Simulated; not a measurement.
# Chromium, diamond under BLYP: structure, energy and stiffness

What does BLYP give for chromium in the diamond structure? We relax it, solve it on a dense k-mesh, then scale the cell to 7 volumes from 88 to 112 % of the relaxed one and try a fit of the equation of state. The start is ferromagnetic. The k-meshes are 11×11×11 for the relaxation; 17×17×17 for the dense run; 12×12×12 for the volumes.

This is Cr in the diamond structure; at room conditions it is bcc.

Computed with an electronic-structure code (DFT BLYP, plane waves (420 eV) with PAW, scalar-relativistic; PBE-made PAW files, unless a step says otherwise).

## Step 1: Starting point

The structure is cubic, space group Fd-3m (No. 227). Conventional cell: a = 5.060 Å, b = 5.060 Å, c = 5.060 Å, α = 90.00°, β = 90.00°, γ = 90.00°. Cr (site symmetry -43m) is surrounded by 4 Cr at 2.19 Å.

As a file:

```
Cr
1.0
     0.00000    2.52977    2.52977
     2.52977    0.00000    2.52977
     2.52977    2.52977    0.00000
Cr
2
Direct
  0.12500 0.12500 0.12500
  0.87500 0.87500 0.87500
```

Starting moments (μB): +1.5 ×2.

## Step 2: Geometry optimisation

Contents of input.yaml:

```yaml
crystal:
  lattice:
    - [0.0, 2.5297724266, 2.5297724266]
    - [2.5297724266, 0.0, 2.5297724266]
    - [2.5297724266, 2.5297724266, 0.0]
  atoms:
    - { symbol: Cr, position: [0.125, 0.125, 0.125], spin: 1.5 }
    - { symbol: Cr, position: [0.875, 0.875, 0.875], spin: 1.5 }
hamiltonian:
  xc: blyp
  pseudopotentials:
    kind: paw
    paw:
      Cr: "pseudopotentials/Cr.paw"
basis:
  ecutwfc: 420
  fft_grid_basis: typed
kpoints:
  mp_grid: { grid: [11, 11, 11], shift: [0, 0, 0] }
magnetization:
  spin_polarized: true
scf:
  occupations: { method: fermi_dirac, width: 0.05 }
relax:
  max_steps: 60
  f_tol: 0.01
  cell: {}
output:
  write_density: true
  write_potential: true
  elf: true
  volumetric_format: npy
```

The log of the run:

```text
Warning: RAYON_NUM_THREADS=2 ignored (pool sized by the plan → 2); use --threads N
Engine: dft, x86_64-unknown-linux-gnu
Pseudopotentials: kind: paw
Pseudopotential: Cr, paw, valence charge 14, recommended cutoff 420 eV (normal), <dir>
Functional definition: BLYP
  parameter beta = 0.0042
  parameter a = 0.04918
  parameter b = 0.132
  parameter c = 0.2533
  parameter d = 0.349
  exchange = b88_x(beta = beta)
  correlation = lyp_c(a = a, b = b, c = c, d = d)
Crystal: 2 atoms, lattice volume = 32.380 Å³
Basis set: ecut = 420 eV, 609 PW (Γ), exchange–correlation on 48×48×48 points (8 copies of the dense FFT grid, shifted against one another)
Bands: 20, of which v1, the nominal top of the filled ones, is band 14 counted from 1 (13 counted from 0)
Symmetry: 48 space group operations
Space group: Fd-3m (ITA 227), of the structure as read, at distance tolerance 3.2e-5 Å
Magnetic group: BNS 227.128 (UNI 1630), of the structure as read, at distance tolerance 3.2e-5 Å
k-points: 56 of 1331
Non-local potential: Cr, projectors of the file, l = 0: 3, l = 1: 2, l = 2: 3, l = 3: 1
PAW form: soft (Blöchl's): semilocal exchange-correlation on the pseudo side does not see the compensation charge
PAW frozen core: Cr, regenerated for the run's functional, and the local potential with it (the file was generated under x = pbe(κ = 0.804, μ = 0.2195149727645171), c = pbe(β = 0.06672455060314922))
PAW one-centre angular grid: Cr, 590 points (default); XC on 64 Gauss nodes
Initial density: superposition of atomic densities (chi_scale 0.1, normalization cell)
Starting moments: Σ|m| = 3 μB on 2 of 2 sites
Initial wavefunctions: pseudopotential atomic-orbital guess
Functional: x = b88, c = lyp
SCF iter   1: F=—  HF=-6766.972016 eV  |F-HF|=—  |Δ(HF+E_count)|=         —  Δρ=8.16e-2 (↑8.16e-2 ↓3.43e-2)  dr2=3.26e0  dr2_m=2.25e-1  M=2.208 μB ∫|m|=2.208 μB  β_m=0.30  ethr=3.10e-3  ⟨swp⟩=3.1  Hψ=8352  notcnv=0
Mixer restart at iter 1: flushing history
preconditioner: auto → Kerker (q_TF=auto, 2.663 Å⁻¹)  [metal: Δε(μ)=0.014 eV  Ē_g=4.550 eV  σ=0.050 eV  W_gap=0.07  n_scr=14 (ndim 8)  ℏωp=22.6 eV  f_vac=0.000  D(μ)=3.65/eV (n_scr^D=58)]
spin=Collinear: Kerker preconditioning applied to the charge; magnetization (m = ρ↑ − ρ↓) channel mixes plain (no charge-response kernel on spin).
SCF iter   2: F=—  HF=-6765.517747 eV  |F-HF|=—  |Δ(HF+E_count)|=    1.45e0  Δρ=4.54e-2 (↑4.54e-2 ↓1.62e-2)  dr2=7.54e-1  dr2_m=1.20e-1  M=2.146 μB ∫|m|=2.146 μB  β_m=0.43  ethr=3.10e-3  ⟨swp⟩=2.3  Hψ=4585  notcnv=0  defer=49
SCF iter   3: F=—  HF=-6765.300680 eV  |F-HF|=—  |Δ(HF+E_count)|=   2.17e-1  Δρ=1.63e-2 (↑1.63e-2 ↓1.60e-2)  dr2=3.35e-2  dr2_m=5.38e-2  M=1.954 μB ∫|m|=1.954 μB  β_m=0.72  ethr=2.69e-3  ⟨swp⟩=2.0  Hψ=3479  notcnv=0  defer=49
SCF iter   4: F=—  HF=-6765.678153 eV  |F-HF|=—  |Δ(HF+E_count)|=         —  Δρ=4.03e-2 (↑3.44e-2 ↓4.03e-2)  dr2=2.80e-2  dr2_m=4.12e-1  M=0.720 μB ∫|m|=0.720 μB  β_m=0.72  ethr=1.19e-4  ⟨swp⟩=2.9  Hψ=5170  notcnv=0  defer=45
Mixer restart at iter 4: flushing history
SCF iter   5: F=—  HF=-6765.654224 eV  |F-HF|=—  |Δ(HF+E_count)|=   2.39e-2  Δρ=2.09e-2 (↑2.01e-2 ↓2.09e-2)  dr2=5.72e-3  dr2_m=1.24e-1  M=0.450 μB ∫|m|=0.450 μB  β_m=0.86  ethr=1.00e-4  ⟨swp⟩=1.5  Hψ=2922  notcnv=0  defer=45
SCF iter   6: F=—  HF=-6765.651377 eV  |F-HF|=—  |Δ(HF+E_count)|=   2.85e-3  Δρ=2.60e-3 (↑1.20e-3 ↓2.60e-3)  dr2=7.98e-4  dr2_m=9.15e-4  M=0.075 μB ∫|m|=0.075 μB  β_m=0.79  ethr=2.04e-5  ⟨swp⟩=2.5  Hψ=4616  notcnv=0  defer=47
SCF iter   7: F=—  HF=-6765.650580 eV  |F-HF|=—  |Δ(HF+E_count)|=   7.97e-4  Δρ=1.54e-3 (↑1.54e-3 ↓5.48e-4)  dr2=6.93e-4  dr2_m=1.87e-4  M=0.038 μB ∫|m|=0.038 μB  β_m=0.84  ethr=2.85e-6  ⟨swp⟩=2.1  Hψ=4479  notcnv=0  defer=50
SCF iter   8: F=—  HF=-6765.650665 eV  |F-HF|=—  |Δ(HF+E_count)|=   8.56e-5  Δρ=1.47e-4 (↑1.47e-4 ↓1.37e-4)  dr2=9.66e-6  dr2_m=2.98e-6  M=0.005 μB ∫|m|=0.005 μB  β_m=0.92  ethr=2.48e-6  ⟨swp⟩=2.5  Hψ=3555  notcnv=0  defer=50
SCF iter   9: F=—  HF=-6765.650997 eV  |F-HF|=—  |Δ(HF+E_count)|=   3.31e-4  Δρ=1.04e-4 (↑5.32e-5 ↓1.04e-4)  dr2=1.60e-6  dr2_m=1.25e-6  M=0.003 μB ∫|m|=0.003 μB  β_m=0.96  ethr=3.45e-8  ⟨swp⟩=2.2  Hψ=3827  notcnv=0  defer=50
SCF iter  10: F=—  HF=-6765.650998 eV  |F-HF|=—  |Δ(HF+E_count)|=   1.50e-6  Δρ=2.43e-5 (↑2.43e-5 ↓2.39e-5)  dr2=3.34e-8  dr2_m=1.59e-7  M=0.001 μB ∫|m|=0.001 μB  β_m=0.98  ethr=5.73e-9  ⟨swp⟩=2.5  Hψ=3453  notcnv=0  defer=50
SCF iter  11: F=—  HF=-6765.650998 eV  |F-HF|=—  |Δ(HF+E_count)|=   1.36e-7  Δρ=3.42e-6 (↑2.54e-6 ↓3.42e-6)  dr2=1.22e-9  dr2_m=2.19e-9  M=-0.000 μB ∫|m|=0.000 μB  β_m=0.99  ethr=1.19e-10  ⟨swp⟩=2.0  Hψ=3700  notcnv=0  defer=50
SCF iter  12: F=—  HF=-6765.650998 eV  |F-HF|=—  |Δ(HF+E_count)|=   4.04e-9  Δρ=9.35e-7 (↑9.35e-7 ↓4.83e-7)  dr2=2.31e-10  dr2_m=1.17e-10  M=-0.000 μB ∫|m|=0.000 μB  β_m=1.00  ethr=4.34e-12  ⟨swp⟩=2.2  Hψ=3153  notcnv=0  defer=50
SCF iter  13: F=-6765.650998 eV  HF=-6765.650998 eV  |F-HF|=9.09e-13  |Δ(HF+E_count)|=  2.78e-10  Δρ=7.18e-8 (↑6.44e-8 ↓7.18e-8)  dr2=5.90e-12  dr2_m=6.56e-14  M=-0.000 μB ∫|m|=0.000 μB  ethr=1.00e-12  ⟨swp⟩=3.2  Hψ=8825  notcnv=0
WARN: the starting moments were not kept: the SCF closed with an absolute magnetisation of 6.2e-7 μB, where they sum to 3 μB in size (2 sites). That is at most 0.1 of that sum. Measured as dr2_m measures the in/out step, that magnetisation stands 8.4e-14 eV from none, at or under the dr2_threshold of 1.0e-7 eV: it is no larger than a step whose dr2_m would equal this threshold. The system may hold no moment; this SCF shows only that its start led to no more than that. To try another start: raise the starting moments (crystal.atoms[].spin, magnetization.per_species, magnetization.initial_magnetization, or on a non-collinear deck that types none of these the spinor_matrix: blocks that start its atoms; where the total moment is fixed, keep their sum and leave initial_magnetization as it is; typed ones take the place of any that the run laid by itself, positive ones on a crystal's lanthanoids without a Hubbard term where scf.initial_density.shell_occupations: [] is typed) or, if the notice of its spin-set hold's release reads "site moments contracting" or "site moments show no strong build", lengthen the hold (scf.mixing.spin_hold: { on: { confirm: 4 } }). Each may lead to a state that holds a moment. A second SCF, from the converged charge density, with the starting moments and any scf.initial_density.shell_occupations laid on it anew, would have followed, and was not run: the deck does not ask for one (magnetization.retry_lost_moments is false, the default). To let it run, set magnetization.retry_lost_moments: true and run the deck again, where that key's refused combinations let it; where memory then withholds it, that run's warning says so.
SCF 1 converged in 13 iterations: F = -6765.650998 eV  dr2 = 5.90e-12
relax step   1: F+E_penalty+E_count = -6765.65099817 eV  Δ(F+E_penalty+E_count) = +0.000e0 eV  max|allowed force component| = 9.252e-17 eV/Å  Δτ_max = 0.0000 Å  P = +6.917 GPa  Ω = 32.380 Å³  (13 SCF iters, accepted)
[... 23 lines left out ...]
relax step   2: F+E_penalty+E_count = -6765.68504813 eV  Δ(F+E_penalty+E_count) = -3.405e-2 eV  max|allowed force component| = 5.181e-16 eV/Å  Δτ_max = 0.0000 Å  P = +3.157 GPa  Ω = 33.482 Å³  energy of the carried Pulay correction = -2.890e-4 eV  (11 SCF iters, dr2 threshold 2.00e-7 eV, accepted)
[... 19 lines left out ...]
relax step   3: F+E_penalty+E_count = -6765.69499697 eV  Δ(F+E_penalty+E_count) = -9.949e-3 eV  max|allowed force component| = 4.441e-16 eV/Å  Δτ_max = 0.0000 Å  P = +0.223 GPa  Ω = 34.467 Å³  energy of the carried Pulay correction = -5.392e-4 eV  (11 SCF iters, dr2 threshold 2.00e-7 eV, accepted)
[... 15 lines left out ...]
relax step   4: F+E_penalty+E_count = -6765.69503316 eV  Δ(F+E_penalty+E_count) = -3.620e-5 eV  max|allowed force component| = 4.626e-16 eV/Å  Δτ_max = 0.0000 Å  P = +0.008 GPa  Ω = 34.544 Å³  energy of the carried Pulay correction = -5.585e-4 eV  (8 SCF iters, dr2 threshold 1.24e-7 eV, accepted)
[... 14 lines left out ...]
relax step   5: F+E_penalty+E_count = -6765.69604816 eV  Δ(F+E_penalty+E_count) = -1.015e-3 eV  max|allowed force component| = 7.031e-16 eV/Å  Δτ_max = 0.0000 Å  P = +0.098 GPa  Ω = 34.544 Å³  stress off target by 9.75e-2 GPa  SCF on the basis re-selected at this cell (its energy is not comparable with the rows above)  (8 SCF iters)
[... 14 lines left out ...]
relax step   6: F+E_penalty+E_count = -6765.69605056 eV  Δ(F+E_penalty+E_count) = -2.396e-6 eV  max|allowed force component| = 3.331e-16 eV/Å  Δτ_max = 0.0000 Å  P = +0.003 GPa  Ω = 34.579 Å³  energy of the carried Pulay correction = -8.613e-6 eV  (7 SCF iters, dr2 threshold 2.38e-8 eV, accepted)
[... 11 lines left out ...]
relax step   7: F+E_penalty+E_count = -6765.69606843 eV  Δ(F+E_penalty+E_count) = -1.787e-5 eV  max|allowed force component| = 4.441e-16 eV/Å  Δτ_max = 0.0000 Å  P = +0.003 GPa  Ω = 34.579 Å³  stress off target by 3.16e-3 GPa  SCF on the basis re-selected at this cell (its energy is not comparable with the rows above)  (7 SCF iters)
basis re-selected at this cell: Δ(F+E_penalty+E_count) = -1.787e-5 eV, ΔP = +0.000 GPa vs the last step (what re-selecting the basis moved, of the pressure what is left beyond the Pulay correction that the steps carried, after the strain that the cell walked since its last selection, with what the two solves' SCF thresholds leave and, on support functions, any second-order correction that the steps lacked; it is no measure of the basis error at this ecutwfc). This SCF's stress stands 3.16e-3 GPa from its target on what of the cell is left free (relax.cell.stress_tol is 5.00e-2 GPa) and its largest allowed force component is 4.44e-16 eV/Å (relax.f_tol is 1.00e-2 eV/Å): within both
SCF converged after 7 iterations
Magnetization: -0.0000 μB (14.0000 up, 14.0000 down)
Absolute magnetization: 0.0000 μB (∫|ρ↑−ρ↓|)
Spin contamination: 0.0000 ħ² per cell (⟨S²⟩ above its minimum at these occupations)
Per-site moments (μB) at R_I (Å): [(-4.5361189356792845e-8, 0.9237381915685222), (-4.536118946256695e-8, 0.9237381915685222)]
Free energy (F): -6765.696068 eV
Harris-Foulkes:  -6765.696068 eV  (|F-HF|=9.09e-13)
Internal energy: -6765.660326 eV  (E = F + TS)
E sigma→0 (E₀):  -6765.678197 eV
Entropy (-TS):   -0.035743 eV (-17.871 meV/atom)
Fermi energy:    11.945899 eV
--- Per-component energies (eV) ---
  E_band       = -470.338612
  E_kinetic    = 690.623107
  E_local      = -3500.334947  (includes V_loc(G=0)·N_el)
  E_nonlocal   = 167.964942
  E_hartree    = 1505.720239
  E_xc         = -273.174082
  E_vxc        = -347.046545  (∫ρ·V_xc dr)
  E_paw        = -2416.713856  (= ΣΔE_a)
  E_vpaw       = -492.986526  (= ΣTr[D̂ρ^β])
  E_aug_tail   = 0.000786  (compensation charges beyond the density's cutoff)
  E_ewald      = -2939.776095
  E_core_change = 0.029581  (= ΣΔE_core)
  E_smearing   = -0.035743  (= −TS)
  E_closure    = 0.000000  (closes the sum)
  Σ components = -6765.696068   (vs F -6765.696068, Δ=0.00e0)
--- Forces (eV/Å), atoms counted from 1 ---
  atom   1  Cr     0.00000000     0.00000000    -0.00000000
  atom   2  Cr    -0.00000000    -0.00000000    -0.00000000
  max |Σ_I F_I| component: 1.48e-16 eV/Å
--- Stress (GPa, compression-positive) ---
        0.003158       0.000000       0.000000
        0.000000       0.003158      -0.000000
        0.000000       0.000000       0.003158
  P = ⅓ Tr σ = 0.0032 GPa (0.032 kbar)
--- Band table (eV; the first three rows and the last of 112) ---
  k-point 0 ↑: bands = ["-58.9680", "-58.4708", "-30.5794", "-30.5794", "-30.5794", "-29.8615", "-29.8615", "-29.8615", "6.5601", "10.5235", "10.5235", "10.9244", "10.9244", "10.9244", "12.9416", "12.9416", "12.9416", "14.9265", "14.9265", "25.6878"]
  k-point 1 ↑: bands = ["-58.9606", "-58.4784", "-30.5869", "-30.5869", "-30.5793", "-29.8627", "-29.8538", "-29.8538", "6.7160", "10.4373", "10.4373", "10.9317", "11.0584", "11.0584", "12.8234", "12.9298", "12.9298", "14.9207", "14.9207", "23.4397"]
  k-point 2 ↑: bands = ["-58.9395", "-58.5002", "-30.6064", "-30.6064", "-30.5792", "-29.8658", "-29.8340", "-29.8340", "7.1694", "10.3437", "10.3437", "10.9686", "11.2488", "11.2488", "12.4922", "12.9440", "12.9440", "14.8952", "14.8952", "21.0806"]
  k-point 55 ↓: bands = ["-58.7446", "-58.6983", "-30.7635", "-30.7431", "-30.2753", "-30.1717", "-29.7004", "-29.6835", "9.5334", "9.6617", "11.1789", "11.2751", "11.7112", "12.0501", "12.2149", "12.3634", "14.9865", "15.0416", "15.4382", "15.9899"]
--- Relaxed structure (5 steps of the walk, 5 accepted, 2 SCFs on fresh bases) ---
  F+E_penalty+E_count = -6765.69606843 eV   max|allowed force component| = 4.441e-16 eV/Å   (the final SCF, on the basis selected at the relaxed cell)
  cell:  # Å, volume = 34.5790 Å³
    - [-1.2228888271588999e-33, 2.585796332425816, 2.585796332425816]
    - [2.585796332425816, -2.0381492738942775e-33, 2.585796332425816]
    - [2.585796332425816, 2.585796332425816, -1.8343339318424123e-33]
  atoms:
    - { symbol: Cr, position: [0.125, 0.125, 0.125] }
    - { symbol: Cr, position: [0.8750000000000001, 0.8750000000000001, 0.8750000000000001] }
```

Wall time 12 s (2 threads of AMD EPYC 9R14 (Zen 4), shared host); peak memory 0.4 GiB.

Relaxation path:

```csv
step,energy change (meV/atom),largest force (eV/Å),pressure (GPa),volume (Å³/atom)
1,0.00,0.0000,6.92,16.190
2,-17.02,0.0000,3.16,16.741
3,-22.00,0.0000,0.22,17.233
4,-22.02,0.0000,0.01,17.272
5,-22.52,0.0000,0.10,17.272
6,-22.53,0.0000,0.00,17.290
7,-22.54,0.0000,0.00,17.290
```

Steps that repeat a cell are solved on a basis chosen anew, so their changes of energy are no gain of the relaxation.

Changes in the cell that was computed:

|  | before | after | change |
| --- | --- | --- | --- |
| a (Å) | 3.578 | 3.657 | +2.2 % |
| b (Å) | 3.578 | 3.657 | +2.2 % |
| c (Å) | 3.578 | 3.657 | +2.2 % |
| volume (Å³/atom) | 16.190 | 17.290 | +6.8 % |
| shortest distance (Å) | 2.191 | 2.239 | +2.2 % |
| space group (spins left aside) | Fd-3m | Fd-3m | same |

## Step 3: The energy on a finer k-mesh

Contents of input.yaml:

```yaml
crystal:
  lattice:
    - [0.0, 2.5857963324, 2.5857963324]
    - [2.5857963324, 0.0, 2.5857963324]
    - [2.5857963324, 2.5857963324, 0.0]
  atoms:
    - { symbol: Cr, position: [0.125, 0.125, 0.125], spin: 1.5 }
    - { symbol: Cr, position: [0.875, 0.875, 0.875], spin: 1.5 }
hamiltonian:
  xc: blyp
  pseudopotentials:
    kind: paw
    paw:
      Cr: "pseudopotentials/Cr.paw"
basis:
  ecutwfc: 420
  fft_grid_basis: typed
kpoints:
  mp_grid: { grid: [17, 17, 17], shift: [0, 0, 0] }
magnetization:
  spin_polarized: true
scf:
  occupations: { method: fermi_dirac, width: 0.05 }
```

The log of the run, shortened:

```text
Warning: RAYON_NUM_THREADS=2 ignored (pool sized by the plan → 2); use --threads N
[...]
[... 3 set-up lines as earlier in the session ...]
[...]
Crystal: 2 atoms, lattice volume = 34.579 Å³
Basis set: ecut = 420 eV, 645 PW (Γ), exchange–correlation on 50×50×50 points (8 copies of the dense FFT grid, shifted against one another)
Bands: 20, of which v1, the nominal top of the filled ones, is band 14 counted from 1 (13 counted from 0)
[... 1 set-up line as earlier in the session ...]
Space group: Fd-3m (ITA 227), of the structure as read, at distance tolerance 3.3e-5 Å
Magnetic group: BNS 227.128 (UNI 1630), of the structure as read, at distance tolerance 3.3e-5 Å
k-points: 165 of 4913
[...]
Starting moments: Σ|m| = 3 μB on 2 of 2 sites
[...]
SCF iter   1: F=—  HF=-6767.793174 eV  |F-HF|=—  |Δ(HF+E_count)|=         —  Δρ=1.23e-1 (↑1.23e-1 ↓3.85e-2)  dr2=3.61e0  dr2_m=1.59e0  M=0.884 μB ∫|m|=0.884 μB  β_m=0.30  ethr=3.10e-3  ⟨swp⟩=3.0  Hψ=24553  notcnv=0
[...]
SCF iter  22: F=-6765.695611 eV  HF=-6765.695611 eV  |F-HF|=2.36e-10  |Δ(HF+E_count)|=   4.38e-9  Δρ=4.05e-7 (↑4.05e-7 ↓3.41e-7)  dr2=1.04e-10  dr2_m=9.81e-12  M=0.000 μB ∫|m|=0.000 μB  ethr=1.27e-11  ⟨swp⟩=1.0  Hψ=16345  notcnv=0
[...]
WARN: the starting moments were not kept: 1 of 2 ended reversed and 1 kept their direction, counting a site from 0.1 of the cell's largest site moment. The largest reversed, site 0 (counted from 0, in the order of the report's site_moments_mub), started with +1.5 μB and closes at -2.1e0 [...]
SCF converged after 2 iterations
Magnetization: -0.0000 μB (14.0000 up, 14.0000 down)
Absolute magnetization: 4.6425 μB (∫|ρ↑−ρ↓|, with the PAW one-centre terms)
Spin contamination: 1.7398 ħ² per cell (⟨S²⟩ above its minimum at these occupations)
Per-site moments (μB) at R_I (Å): [(-2.0595646564322334, 0.9237381915593), (2.059564702172033, 0.9237381915593)]
Free energy (F): -6766.016113 eV
[...]
E sigma→0 (E₀):  -6766.011501 eV
Entropy (-TS):   -0.009224 eV (-4.612 meV/atom)
Fermi energy:    12.113714 eV
[...]
--- Band table (eV; the first three rows and the last of 330) ---
[... band rows left out ...]
[...]
```

It took 40 s on 2 threads of AMD EPYC 9R14 (Zen 4), shared host; peak memory 0.88 GiB.

## Step 4: Volume × 0.88

Contents of input.yaml:

```yaml
crystal:
  lattice:
    - [0.0, 2.4779271787, 2.4779271787]
    - [2.4779271787, 0.0, 2.4779271787]
    - [2.4779271787, 2.4779271787, 0.0]
  atoms:
    - { symbol: Cr, position: [0.125, 0.125, 0.125], spin: -2.06 }
    - { symbol: Cr, position: [0.875, 0.875, 0.875], spin: 2.06 }
hamiltonian:
  xc: blyp
  pseudopotentials:
    kind: paw
    paw:
      Cr: "pseudopotentials/Cr.paw"
basis:
  ecutwfc: 420
  fft_grid_basis: typed
kpoints:
  mp_grid: { grid: [12, 12, 12], shift: [0, 0, 0] }
magnetization:
  spin_polarized: true
scf:
  occupations: { method: fermi_dirac, width: 0.05 }
  lower_state_search: "off"
output:
  stress: true
```

The log of the run, shortened:

```text
Warning: RAYON_NUM_THREADS=2 ignored (pool sized by the plan → 2); use --threads N
[...]
[... 3 set-up lines as earlier in the session ...]
[...]
Crystal: 2 atoms, lattice volume = 30.430 Å³
Basis set: ecut = 420 eV, 609 PW (Γ), exchange–correlation on 48×48×48 points (8 copies of the dense FFT grid, shifted against one another)
Bands: 21, of which v1, the nominal top of the filled ones, is band 14 counted from 1 (13 counted from 0)
Symmetry: 24 space group operations
Space group: F-43m (ITA 216), of the structure as read, at distance tolerance 3.1e-5 Å
Magnetic group: BNS 227.130 (UNI 1632), of the structure as read, at distance tolerance 3.1e-5 Å
k-points: 72 of 1728 (time reversal used)
[...]
Starting moments: Σ|m| = 4.12 μB on 2 of 2 sites
[...]
SCF converged after 16 iterations
an eigenvalue changed by more than its tolerance at an iteration that met the thresholds in force, so the SCF went on 1 time: the last check found none over its tolerance
Magnetization: -0.0000 μB (14.0000 up, 14.0000 down)
Absolute magnetization: 3.5878 μB (∫|ρ↑−ρ↓|, with the PAW one-centre terms)
Spin contamination: 1.1878 ħ² per cell (⟨S²⟩ above its minimum at these occupations)
Per-site moments (μB) at R_I (Å): [(-1.5821752725897669, 0.8852035027613672), (1.5821757130525371, 0.8852035027613672)]
Free energy (F): -6765.640913 eV
[...]
E sigma→0 (E₀):  -6765.635058 eV
Entropy (-TS):   -0.011709 eV (-5.855 meV/atom)
Fermi energy:    14.249446 eV
[...]
--- Stress (GPa, compression-positive) ---
       21.393981       0.000000       0.000000
        0.000000      21.393981      -0.000000
        0.000000      -0.000000      21.393981
  P = ⅓ Tr σ = 21.3940 GPa (213.940 kbar)
```

Run time: 4.9 s. Hardware: 2 threads of AMD EPYC 9R14 (Zen 4), shared host; peak memory 0.41 GiB.

(Continued in part 2 of 2.)
